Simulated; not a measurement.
# MgGeAs2: a single-point run

Aim: a sound single-point run of MgGeAs2. The structure is shown as the input types it. The cell is built on a prototype (ordering on zincblende) and needn't be the phase found in nature.

Program: an electronic-structure code. Level of theory: density functional or hybrid calculation with the settings of its input, plane waves (as first typed). These are calculated values, not measurements.

1 further run of the same task is left out (for a known fault of the program).

### Step 1. The structure to begin with

The structure is trigonal, space group R3m (No. 160). Conventional cell: a = 4.136 Å, b = 4.136 Å, c = 20.426 Å, α = 90.00°, β = 90.00°, γ = 120.00°. Mg (site symmetry 3m) has 4 As at 2.50 to 2.71 Å as nearest neighbours. Around Ge (site symmetry 3m) lie 4 As at 2.34 to 2.59 Å. As (site symmetry 3m) is surrounded by 1 Ge at 2.34 Å and 3 Mg at 2.50 Å. As (site symmetry 3m) has 3 Ge at 2.59 Å and 1 Mg at 2.71 Å as nearest neighbours.

The input asks for a charge of -2 e on the cell.

Structure file:

```cif
data_structure
_symmetry_space_group_name_H-M 'P 1'
_symmetry_Int_Tables_number 1
_cell_length_a 7.2152
_cell_length_b 7.2152
_cell_length_c 7.2152
_cell_angle_alpha 33.310
_cell_angle_beta 33.310
_cell_angle_gamma 33.310
_cell_volume 100.86
loop_
_atom_site_label
_atom_site_type_symbol
_atom_site_fract_x
_atom_site_fract_y
_atom_site_fract_z
_atom_site_occupancy
Mg1 Mg 0.00695 0.00695 0.00695 1
Ge1 Ge 0.49169 0.49169 0.49169 1
As1 As 0.37724 0.37724 0.37724 1
As2 As 0.87412 0.87412 0.87412 1
```

### Step 2. Running it

File input.yaml:

```yaml
crystal:
  lattice:
    - [2.0679063759, 1.1939063027, 6.8086235728]
    - [-2.0679063759, 1.1939063027, 6.8086235728]
    - [0.0, -2.3878126055, 6.8086235728]
  atoms:
    - { symbol: Mg, position: [1.006946951, 0.006946951, 0.006946951] }
    - { symbol: Ge, position: [0.4916926215, 0.4916926215, 0.4916926215] }
    - { symbol: As, position: [0.3772437644, 0.3772437644, 0.3772437644] }
    - { symbol: As, position: [0.874116663, 0.874116663, 0.874116663] }
kpoints:
  mp_grid: { grid: [6, 6, 6] }
hamiltonian:
  xc: r2scan
scf:
  occupations: { method: fermi_dirac, width: 0.02 }
  n_extra_bands: 5
  max_iter: 86
output:
  forces: true
  stress: true
  eigenvalues: true
total_charge: -2
```

Launch:

```sh
> dft run input.yaml --threads 4 --pin off --max-ram 3686MiB --backend cpu --events-out ev --progress --plain --runs-dir out
```

Q: Will this input give a usable result? If not, why, and what should change?

The program finished normally. It gives a largest force of 2.0 eV/Å, which is large; a structure far from rest gives such values too, whatever the setting.

The suspect setting: total_charge is -2. The net charge is not the one intended, so the run treats another number of electrons.

Run again and compare: delete total_charge (the default then holds).

Of two timed runs behind this (inputs of 4 atoms), the shorter needed 8.6 s of wall time and the longer 8.8 s, on 4 threads (processor not recorded). Of these: r2SCAN single point, 8.6 s. The program was a development build.
